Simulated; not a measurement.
# CsAg2: from a guess to a relaxed structure, part 3 of 3

The task: take a trial cell of CsAg2 to zero force and stress.

DFT PBE, scalar-relativistic, plane waves, PAW. Earlier steps stand in the parts before.

## (4) Final relaxation

The end of the coarse run is made exact in the group found at a tolerance of 0.06 Å and reduced to its primitive cell.

The input, input.yaml:

```yaml
crystal:
  lattice:
    - [0.0, 4.4586502999, 4.4586502999]
    - [4.4586502999, 0.0, 4.4586502999]
    - [4.4586502999, 4.4586502999, 0.0]
  atoms:
    - { symbol: Cs, position: [0.0, 0.0, 0.0] }
    - { symbol: Cs, position: [0.25, 0.25, 0.25] }
    - { symbol: Ag, position: [0.625, 0.625, 0.625] }
    - { symbol: Ag, position: [0.625, 0.625, 0.125] }
    - { symbol: Ag, position: [0.625, 0.125, 0.625] }
    - { symbol: Ag, position: [0.125, 0.625, 0.625] }
basis:
  ecutwfc: 420
kpoints:
  mp_grid: { grid: [8, 8, 8] }
hamiltonian:
  xc: pbe
scf:
  occupations: { method: gaussian, width: 0.1 }
output:
  forces: true
  stress: true
  eigenvalues: true
relax:
  adjacent_minimum: "off"
  f_tol: 0.01
  max_steps: 80
  cell: { stress_tol: 0.05 }
```

Run with:

```
$ dft run input.yaml --threads 1 --pin off --max-ram 2560MiB --backend cpu --events-out ev --progress --plain --runs-dir out
```

Standard output:

```text
Warning: RAYON_NUM_THREADS=1 ignored (pool sized by the plan → 1); use --threads N
Engine: dft, x86_64-unknown-linux-gnu
Pseudopotentials: kind: paw
Pseudopotential: Cs, paw, valence charge 9, recommended cutoff 420 eV (normal), Cs.paw
Pseudopotential: Ag, paw, valence charge 19, recommended cutoff 420 eV (normal), Ag.paw
Functional definition: PBE
  parameter kappa = 0.804
  parameter beta = 0.06672455060314922
  exchange = pbe_x(kappa = kappa, mu = beta*pi^2/3)
  correlation = pbe_c(beta = beta)
Crystal: 6 atoms, lattice volume = 177.272 Å³
Basis set: ecut = 420 eV, 3479 PW (Γ), exchange–correlation on 90×90×90 points (8 copies of the dense FFT grid, shifted against one another)
Bands: 57, of which v1, the nominal top of the filled ones, is band 47 counted from 1 (46 counted from 0)
Symmetry: 48 space group operations
Space group: Fd-3m (ITA 227), of the structure as read, at distance tolerance 5.6e-5 Å
k-points: 29 of 512
Non-local potential: Cs, projectors of the file, l = 0: 3, l = 1: 2, l = 2: 2, l = 3: 2
Non-local potential: Ag, projectors of the file, l = 0: 3, l = 1: 2, l = 2: 2, l = 3: 1
PAW form: soft (Blöchl's): semilocal exchange-correlation on the pseudo side does not see the compensation charge
PAW one-centre angular grid: Cs, 194 points (default); XC on 64 Gauss nodes
PAW one-centre angular grid: Ag, 590 points (default); XC on 64 Gauss nodes
Initial density: superposition of atomic densities (neutral atoms: chi_scale 0, normalization atom), corrected by the library's trained network
Initial wavefunctions: pseudopotential atomic-orbital guess
Functional: x = pbe(κ = 0.804, μ = 0.2195149727645171), c = pbe(β = 0.06672455060314922)
SCF iter   1: F=—  HF=-41702.684263 eV  |F-HF|=—  |Δ(HF+E_count)|=         —  Δρ=1.37e-3  dr2=2.13e-3  ethr=1.77e-3  ⟨swp⟩=8.2  Hψ=6475  notcnv=0  defer=4
preconditioner: auto → Kerker (q_TF=auto, 2.455 Å⁻¹)  [metal: Δε(μ)=0.050 eV  Ē_g=8.081 eV  σ=0.100 eV  W_gap=0.27  n_scr=58 (ndim 8)  ℏωp=21.2 eV  f_vac=0.000  D(μ)=4.02/eV (n_scr^D=26)]
SCF iter   2: F=—  HF=-41702.687991 eV  |F-HF|=—  |Δ(HF+E_count)|=   3.73e-3  Δρ=9.01e-4  dr2=2.34e-3  ethr=2.27e-6  ⟨swp⟩=3.1  Hψ=3508  notcnv=0  defer=4
SCF iter   3: F=—  HF=-41702.687767 eV  |F-HF|=—  |Δ(HF+E_count)|=   2.24e-4  Δρ=4.03e-4  dr2=7.03e-4  ethr=2.27e-6  ⟨swp⟩=2.1  Hψ=2001  notcnv=0  defer=4
SCF iter   4: F=—  HF=-41702.687670 eV  |F-HF|=—  |Δ(HF+E_count)|=   9.66e-5  Δρ=2.74e-4  dr2=3.51e-4  ethr=7.48e-7  ⟨swp⟩=2.7  Hψ=2679  notcnv=0  defer=4
SCF iter   5: F=—  HF=-41702.687610 eV  |F-HF|=—  |Δ(HF+E_count)|=   6.06e-5  Δρ=1.39e-4  dr2=1.20e-4  ethr=3.73e-7  ⟨swp⟩=1.6  Hψ=1612  notcnv=0  defer=4
SCF iter   6: F=—  HF=-41702.687587 eV  |F-HF|=—  |Δ(HF+E_count)|=   2.28e-5  Δρ=9.04e-5  dr2=3.70e-5  ethr=1.28e-7  ⟨swp⟩=2.0  Hψ=1708  notcnv=0  defer=4
SCF iter   7: F=—  HF=-41702.687686 eV  |F-HF|=—  |Δ(HF+E_count)|=   9.94e-5  Δρ=1.02e-5  dr2=6.42e-7  ethr=3.94e-8  ⟨swp⟩=2.0  Hψ=2240  notcnv=0  defer=4
SCF iter   8: F=-41702.687686 eV  HF=-41702.687686 eV  |F-HF|=3.42e-9  |Δ(HF+E_count)|=   1.14e-7  Δρ=3.00e-6  dr2=1.81e-8  ethr=1.06e-10  ⟨swp⟩=8.3  Hψ=7671  notcnv=0
SCF 1 converged in 8 iterations: F = -41702.687686 eV  dr2 = 1.81e-8
relax step   1: F+E_penalty+E_count = -41702.68768635 eV  Δ(F+E_penalty+E_count) = +0.000e0 eV  max|allowed force component| = 5.782e-18 eV/Å  Δτ_max = 0.0000 Å  P = -0.066 GPa  Ω = 177.272 Å³  (8 SCF iters, dr2 threshold 1.00e-7 eV, accepted)
Crystal: 6 atoms, lattice volume = 176.969 Å³
Initial density: handed on by an earlier stage of this run
Initial wavefunctions: those handed on with the density
iter 1 solved again at ethr=2.84e-8 eV; its pass at ethr=3.10e-3 eV (dr2=2.67e-5 eV) is discarded
SCF iter   1: F=—  HF=-41702.687735 eV  |F-HF|=—  |Δ(HF+E_count)|=         —  Δρ=1.52e-4  dr2=6.73e-5  ethr=2.84e-8  ⟨swp⟩=2.0  Hψ=6847  notcnv=0
eigensolver tolerance schedule calibrated: the retry pair's looser diagonalisation under-reported the residual by θ = 0.60 (0.12/decade); ethr = c·dr2/N_el runs at the constant in force after the calibration composes with the one it found (an armed cap, an earlier calibration), c = 7.0e-2
preconditioner: auto → Kerker (q_TF=auto, 2.455 Å⁻¹)  [metal: Δε(μ)=0.050 eV  Ē_g=8.098 eV  σ=0.100 eV  W_gap=0.27  n_scr=58 (ndim 8)  ℏωp=21.3 eV  f_vac=0.000  D(μ)=4.03/eV (n_scr^D=26)]
SCF iter   2: F=—  HF=-41702.687734 eV  |F-HF|=—  |Δ(HF+E_count)|=   1.31e-6  Δρ=5.57e-5  dr2=1.05e-5  ethr=2.84e-8  ⟨swp⟩=2.0  Hψ=2314  notcnv=0
SCF iter   3: F=—  HF=-41702.687831 eV  |F-HF|=—  |Δ(HF+E_count)|=   9.67e-5  Δρ=2.83e-5  dr2=4.00e-6  ethr=7.76e-9  ⟨swp⟩=1.9  Hψ=1705  notcnv=0
SCF iter   4: F=—  HF=-41702.687830 eV  |F-HF|=—  |Δ(HF+E_count)|=   1.20e-6  Δρ=1.12e-5  dr2=5.03e-7  ethr=2.97e-9  ⟨swp⟩=2.0  Hψ=2255  notcnv=0
SCF iter   5: F=—  HF=-41702.687829 eV  |F-HF|=—  |Δ(HF+E_count)|=   1.52e-7  Δρ=7.32e-6  dr2=1.00e-7  ethr=3.73e-10  ⟨swp⟩=2.1  Hψ=2606  notcnv=0
SCF iter   6: F=-41702.687829 eV  HF=-41702.687829 eV  |F-HF|=5.60e-10  |Δ(HF+E_count)|=   1.75e-8  Δρ=1.26e-6  dr2=3.11e-9  ethr=8.18e-12  ⟨swp⟩=3.0  Hψ=7022  notcnv=0
SCF 2 converged in 6 iterations: F = -41702.687829 eV  dr2 = 3.11e-9
relax step   2: F+E_penalty+E_count = -41702.68782944 eV  Δ(F+E_penalty+E_count) = -1.431e-4 eV  max|allowed force component| = 3.200e-17 eV/Å  Δτ_max = 0.0000 Å  P = -0.028 GPa  Ω = 176.969 Å³  energy of the carried Pulay correction = +5.359e-5 eV  (6 SCF iters, dr2 threshold 1.10e-8 eV, accepted)
Initial wavefunctions: pseudopotential atomic-orbital guess (no wavefunctions were taken with the density)
iter 1 solved again at ethr=4.95e-7 eV; its pass at ethr=3.10e-3 eV (dr2=4.66e-4 eV) is discarded
SCF iter   1: F=—  HF=-41702.687677 eV  |F-HF|=—  |Δ(HF+E_count)|=         —  Δρ=3.71e-6  dr2=1.03e-8  ethr=4.95e-7  ⟨swp⟩=3.0  Hψ=10445  notcnv=0
eigensolver tolerance schedule: the retry pair's looser diagonalisation over-reported the residual by 45261.10 of it (diagonalisation noise at an unbounded share of the residual, at the tolerance the schedule requests for it); recorded, not acted on — ethr = c·dr2/N_el stays at c = 1.0e-1
preconditioner: auto → Kerker (q_TF=auto, 2.455 Å⁻¹)  [metal: Δε(μ)=0.050 eV  Ē_g=8.101 eV  σ=0.100 eV  W_gap=0.27  n_scr=58 (ndim 8)  ℏωp=21.3 eV  f_vac=0.000  D(μ)=4.03/eV (n_scr^D=26)]
SCF iter   2: F=—  HF=-41702.687783 eV  |F-HF|=—  |Δ(HF+E_count)|=   1.06e-4  Δρ=1.57e-6  dr2=1.35e-9  ethr=1.09e-11  ⟨swp⟩=3.3  Hψ=3963  notcnv=0
SCF iter   3: F=—  HF=-41702.687783 eV  |F-HF|=—  |Δ(HF+E_count)|=  8.22e-10  Δρ=8.72e-7  dr2=4.82e-10  ethr=1.44e-12  ⟨swp⟩=1.3  Hψ=1692  notcnv=0
SCF iter   4: F=-41702.687783 eV  HF=-41702.687783 eV  |F-HF|=1.46e-11  |Δ(HF+E_count)|=  4.87e-10  Δρ=1.53e-7  dr2=5.43e-11  ethr=1.00e-12  ⟨swp⟩=4.9  Hψ=6867  notcnv=0
SCF 3 converged in 4 iterations: F = -41702.687783 eV  dr2 = 5.43e-11
relax step   3: F+E_penalty+E_count = -41702.68778326 eV  Δ(F+E_penalty+E_count) = +4.619e-5 eV  max|allowed force component| = 2.429e-17 eV/Å  Δτ_max = 0.0000 Å  P = -0.028 GPa  Ω = 176.969 Å³  stress off target by 2.78e-2 GPa  SCF on the basis re-selected at this cell (its energy is not comparable with the rows above)  (4 SCF iters)
basis re-selected at this cell: Δ(F+E_penalty+E_count) = +4.619e-5 eV, ΔP = +0.000 GPa vs the last step (what re-selecting the basis moved, of the pressure what is left beyond the Pulay correction that the steps carried, after the strain that the cell walked since its last selection, with what the two solves' SCF thresholds leave and, on support functions, any second-order correction that the steps lacked; it is no measure of the basis error at this ecutwfc). This SCF's stress stands 2.78e-2 GPa from its target on what of the cell is left free (relax.cell.stress_tol is 5.00e-2 GPa) and its largest allowed force component is 2.43e-17 eV/Å (relax.f_tol is 1.00e-2 eV/Å): within both
SCF converged after 4 iterations
Free energy (F): -41702.687783 eV
Harris-Foulkes:  -41702.687783 eV  (|F-HF|=1.46e-11)
Internal energy: -41702.667651 eV  (E = F + TS)
E sigma→0 (E₀):  -41702.677717 eV
Entropy (-TS):   -0.020132 eV (-3.355 meV/atom)
Fermi energy:    10.309739 eV
--- Per-component energies (eV) ---
  E_band       = -1489.943503
  E_kinetic    = 2395.841362
  E_local      = -14044.800218  (includes V_loc(G=0)·N_el)
  E_nonlocal   = 381.963750
  E_hartree    = 6329.887421
  E_xc         = -1086.033000
  E_vxc        = -1189.374089  (∫ρ·V_xc dr)
  E_paw        = -25744.326903  (= ΣΔE_a)
  E_vpaw       = -1693.349757  (= ΣTr[D̂ρ^β])
  E_aug_tail   = 0.001251  (compensation charges beyond the density's cutoff)
  E_ewald      = -9935.201315
  E_smearing   = -0.020132  (= −TS)
  E_closure    = 0.000000  (closes the sum)
  Σ components = -41702.687783   (vs F -41702.687783, Δ=0.00e0)
--- Forces (eV/Å), atoms counted from 1 ---
  atom   1  Cs    -0.00000000    -0.00000000    -0.00000000
  atom   2  Cs     0.00000000     0.00000000     0.00000000
  atom   3  Ag     0.00000000    -0.00000000     0.00000000
  atom   4  Ag     0.00000000    -0.00000000     0.00000000
  atom   5  Ag     0.00000000    -0.00000000    -0.00000000
  atom   6  Ag     0.00000000    -0.00000000    -0.00000000
  max |Σ_I F_I| component: 2.08e-17 eV/Å
--- Stress (GPa, compression-positive) ---
       -0.027774       0.000000       0.000000
        0.000000      -0.027774       0.000000
        0.000000      -0.000000      -0.027774
  P = ⅓ Tr σ = -0.0278 GPa (-0.278 kbar)
--- Band table (eV; the first three rows and the last of 29) ---
  k-point 0: bands = ["-81.6714", "-81.6684", "-81.6684", "-81.6684", "-45.1732", "-45.1732", "-45.1732", "-45.1732", "-45.1732", "-45.1574", "-45.1574", "-45.1574", "-45.1423", "-45.0998", "-45.0998", "-45.0998", "-12.4433", "-12.1571", "0.3606", "0.3606", "0.3606", "1.0223", "1.0223", "1.0223", "4.6363", "5.2255", "5.2255", "5.2255", "5.4063", "5.4063", "5.7807", "5.8045", "5.8045", "5.8045", "6.2163", "6.2163", "6.2163", "6.2920", "6.2920", "6.3921", "6.3921", "6.3921", "6.8960", "6.8960", "6.8960", "10.6295", "10.8879", "10.8879", "11.5126", "11.5126", "11.5126", "11.6173", "11.6173", "11.6173", "15.8762", "15.8762", "15.8762"]
  k-point 1: bands = ["-81.6713", "-81.6685", "-81.6684", "-81.6684", "-45.1732", "-45.1732", "-45.1730", "-45.1726", "-45.1726", "-45.1580", "-45.1580", "-45.1574", "-45.1411", "-45.1012", "-45.0999", "-45.0999", "-12.4352", "-12.1654", "0.3490", "0.3490", "0.3580", "1.0054", "1.0371", "1.0371", "4.6971", "5.2484", "5.2576", "5.2576", "5.4272", "5.4272", "5.7775", "5.8024", "5.8024", "5.9059", "6.1963", "6.1963", "6.2146", "6.2861", "6.2861", "6.3551", "6.3886", "6.3886", "6.8251", "6.8251", "6.8960", "9.9712", "10.7539", "10.7539", "11.2091", "11.4973", "11.4973", "12.0012", "12.0012", "12.4752", "15.7420", "15.7420", "15.8462"]
  k-point 2: bands = ["-81.6711", "-81.6687", "-81.6684", "-81.6684", "-45.1732", "-45.1732", "-45.1726", "-45.1708", "-45.1708", "-45.1594", "-45.1594", "-45.1574", "-45.1379", "-45.1049", "-45.1002", "-45.1002", "-12.4134", "-12.1879", "0.3231", "0.3231", "0.3249", "1.0055", "1.0703", "1.0703", "4.8398", "5.3106", "5.3207", "5.3207", "5.5131", "5.5131", "5.7108", "5.8028", "5.8028", "6.1357", "6.1357", "6.1787", "6.2105", "6.2756", "6.2756", "6.3145", "6.3847", "6.3847", "6.6368", "6.6368", "6.8960", "9.0206", "10.5645", "10.5645", "10.9577", "11.6609", "11.6609", "12.6206", "12.6206", "13.6035", "15.5049", "15.5049", "15.5968"]
  k-point 28: bands = ["-81.6699", "-81.6699", "-81.6684", "-81.6684", "-45.1720", "-45.1720", "-45.1691", "-45.1691", "-45.1649", "-45.1649", "-45.1613", "-45.1613", "-45.1213", "-45.1213", "-45.1015", "-45.1015", "-12.3014", "-12.3014", "0.1457", "0.1457", "0.6797", "0.6797", "1.2388", "1.2388", "5.4487", "5.4487", "5.4753", "5.4753", "5.6690", "5.6690", "5.7429", "5.7429", "5.9091", "5.9091", "5.9870", "5.9870", "6.0604", "6.0604", "6.2216", "6.2216", "6.4060", "6.4060", "6.4858", "6.4858", "7.4886", "7.4886", "9.9233", "9.9233", "12.0532", "12.0532", "13.0734", "13.0734", "13.7946", "13.7946", "14.7342", "14.7342", "15.4373"]
--- Relaxed structure (2 steps of the walk, 2 accepted, 1 SCFs on fresh bases) ---
  F+E_penalty+E_count = -41702.68778326 eV   max|allowed force component| = 2.429e-17 eV/Å   (the final SCF, on the basis selected at the relaxed cell)
  cell:  # Å, volume = 176.9686 Å³
    - [-6.010946695056516e-35, 4.456104602597103, 4.456104602597103]
    - [4.456104602597103, -8.240171959448336e-35, 4.456104602597103]
    - [4.456104602597103, 4.456104602597103, -5.095372032895589e-35]
  atoms:
    - { symbol: Cs, position: [-1.9076074839973733e-35, 1.6226381104665616e-35, 2.486920223609352e-35] }
    - { symbol: Cs, position: [0.25, 0.25, 0.25] }
    - { symbol: Ag, position: [0.625, 0.625, 0.625] }
    - { symbol: Ag, position: [0.625, 0.625, 0.125] }
    - { symbol: Ag, position: [0.625, 0.125, 0.625] }
    - { symbol: Ag, position: [0.125, 0.625, 0.625] }
```

It took 24 s on 1 thread of AMD EPYC 9R14 (Zen 4), shared host; peak memory 0.62 GiB.

The steps of the relaxation:

| step | energy from step 1 (eV/cell) | largest force component (eV/Å) | pressure (GPa) | volume (Å³) |
| --- | --- | --- | --- | --- |
| 1 | 0.0000 | 0.0000 | -0.07 | 177.27 |
| 2 | -0.0001 | 0.0000 | -0.03 | 176.97 |
| 3 | -0.0001 | 0.0000 | -0.03 | 176.97 |

Step 1 is the start. Step 3 repeats the geometry before it on a plane-wave basis chosen anew for that cell, so its energy need not be comparable with the rows above.

Lengths and angles in the start's conventional setting:

|  | before | after | change |
| --- | --- | --- | --- |
| a (Å) | 8.917 | 8.912 | -0.1 % |
| b (Å) | 8.917 | 8.912 | -0.1 % |
| c (Å) | 8.917 | 8.912 | -0.1 % |
| volume (Å³/atom) | 29.55 | 29.49 | -0.2 % |
| shortest distance (Å) | 3.153 | 3.151 | -0.1 % |
| space group (0.01 Å) | Fd-3m | Fd-3m | same |

Forces and stress were held to the start's 48 operations: a distortion of lower symmetry was not tested.

## (5) A further run, with the input changed

The input, input.yaml:

```yaml
crystal:
  lattice:
    - [0.0, 4.4561046026, 4.4561046026]
    - [4.4561046026, 0.0, 4.4561046026]
    - [4.4561046026, 4.4561046026, 0.0]
  atoms:
    - { symbol: Cs, position: [0.0, 0.0, 0.0], spin: 2.0 }
    - { symbol: Cs, position: [0.25, 0.25, 0.25] }
    - { symbol: Ag, position: [0.625, 0.625, 0.625] }
    - { symbol: Ag, position: [0.625, 0.625, 0.125] }
    - { symbol: Ag, position: [0.625, 0.125, 0.625] }
    - { symbol: Ag, position: [0.125, 0.625, 0.625] }
basis:
  ecutwfc: 420
kpoints:
  mp_grid: { grid: [8, 8, 8] }
hamiltonian:
  xc: pbe
scf:
  occupations: { method: gaussian, width: 0.1 }
  max_iter: 80
output:
  forces: true
  eigenvalues: true
  stress: true
```

Run with:

```
$ dft run input.yaml --threads 1 --pin off --max-ram 2560MiB --backend cpu --events-out ev --progress --plain --runs-dir out
```

Standard output:

```text
Error: inconsistent input (magnetization.spin_polarized): false but per-atom `spin:`, `per_species`, `initial_magnetization`, `magnetic_field`, or `spin_locking` is set
```

Wall time 0.03 s (1 thread of AMD EPYC 9R14 (Zen 4), shared host); peak memory 0.042 GiB.

## (6) Reading the log

The program refused the input before any cycle. Its message: «inconsistent input (magnetization.spin_polarized): false but per-atom `spin:`, `per_species`, `initial_magnetization`, `magnetic_field`, or `spin_locking` is set»

Moments need two spin channels, and the input asks for one.

The cure: make the spin settings agree.

## (7) Outcome

The summary covers parts 1 to 3. Changes of volume or cell count from the first structure of part 1.

| quantity | value |
| --- | --- |
| symmetry at the end (tolerance 0.05 Å) | space group Fd-3m (No. 227) |
| conventional cell | a = 8.912 Å, b = 8.912 Å, c = 8.912 Å, α = 90.00°, β = 90.00°, γ = 90.00° |
| volume | 29.49 Å³/atom |
| energy over the elements | +0.18 eV/atom |
| gap on the mesh | none (metal) |

What this shows: The symmetry goes from space group F-43m (No. 216) to space group Fd-3m (No. 227), and the volume per atom shrinks by 1.8 % from the first guess. With a positive formation energy it can't be a ground state. No finished test with a distortion of lower symmetry is shown, so the end may be a saddle point.
